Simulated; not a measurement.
# HCl: the cost of one run

Program: an electronic-structure code. Level of theory: DFT PBEsol, scalar-relativistic, plane waves, PAW. These are calculated values, not measurements.

5 further runs of the same task are left out: 5 set aside as unsound or not needed.

## Step 1: The system as given

Symmetry: Fm-3m, No. 225, cubic system. The conventional cell has a = 4.443 Å, b = 4.443 Å, c = 4.443 Å, α = 90.00°, β = 90.00°, γ = 90.00°. Around H (site symmetry m-3m) lie 6 Cl at 2.22 Å. Around Cl (site symmetry m-3m) lie 6 H at 2.22 Å.

Coordinates:

```cif
data_structure
_symmetry_space_group_name_H-M 'Fm-3m'
_symmetry_Int_Tables_number 225
_cell_length_a 4.4431
_cell_length_b 4.4431
_cell_length_c 4.4431
_cell_angle_alpha 90.000
_cell_angle_beta 90.000
_cell_angle_gamma 90.000
_cell_volume 87.71
loop_
_atom_site_label
_atom_site_type_symbol
_atom_site_symmetry_multiplicity
_atom_site_Wyckoff_symbol
_atom_site_fract_x
_atom_site_fract_y
_atom_site_fract_z
_atom_site_occupancy
H1 H 4 a 0.00000 0.00000 0.00000 1
Cl1 Cl 4 b 0.50000 0.00000 0.00000 1
```

It is the result of an earlier relaxation at this level (volume 10.96 Å³/atom; gap on the mesh: none (metal)).

## Step 2: Setting up the map

The energy is mapped over a normal mode and a strain (zone-centre modes of the cell shown) (x along [1 0 0], y along [0 1 0], z along [0 0 1] of the conventional cell).

- amplitude of mode 1 (1219i cm⁻¹), largest displacement in the unstrained cell: 11 values from −0.60 to 0.60 Å
- strain +e along z and -e/2 along x and y: 7 values from −7.00 to 7.00 %

Nothing else is relaxed (the pattern is fixed in fractional coordinates). Energies count from the relaxed high-symmetry cell. Points are written as (first, second).

The modes come from a phonon run on the reference cell, made beforehand.

Displacement patterns for an amplitude of 1 (Å):

| atom | x1 | y1 | z1 |
| --- | --- | --- | --- |
| H1 | 1.000 | 0.000 | 0.000 |
| Cl2 | -0.028 | 0.000 | 0.000 |

## Step 3: The run at (−0.60 Å, 7.00 %)

File input.yaml:

```yaml
crystal:
  lattice:
    - [0.0, 2.1438091337, 2.3770733399]
    - [2.1438091337, 0.0, 2.3770733399]
    - [2.1438091337, 2.1438091337, 0.0]
  atoms:
    - { symbol: H, position: [0.1350400068, -0.1350400068, -0.1350400068] }
    - { symbol: Cl, position: [0.4961602164, 0.5038397836, 0.5038397836] }
basis:
  ecutwfc: 520.0
kpoints:
  mp_grid: { grid: [18, 18, 18] }
hamiltonian:
  xc: pbesol
scf:
  occupations: { method: fermi_dirac, width: 0.05 }
output:
  forces: true
  stress: true
  eigenvalues: true
```

Launch:

```bash
$ dft run input.yaml --threads 1 --pin off --max-ram 2048MiB --backend cpu --events-out ev --progress --plain --runs-dir out
```

Q: Estimate wall time and peak memory on 1 thread of Arm Neoverse V2, shared host.

About 13 s, with a peak of 0.57 GiB.
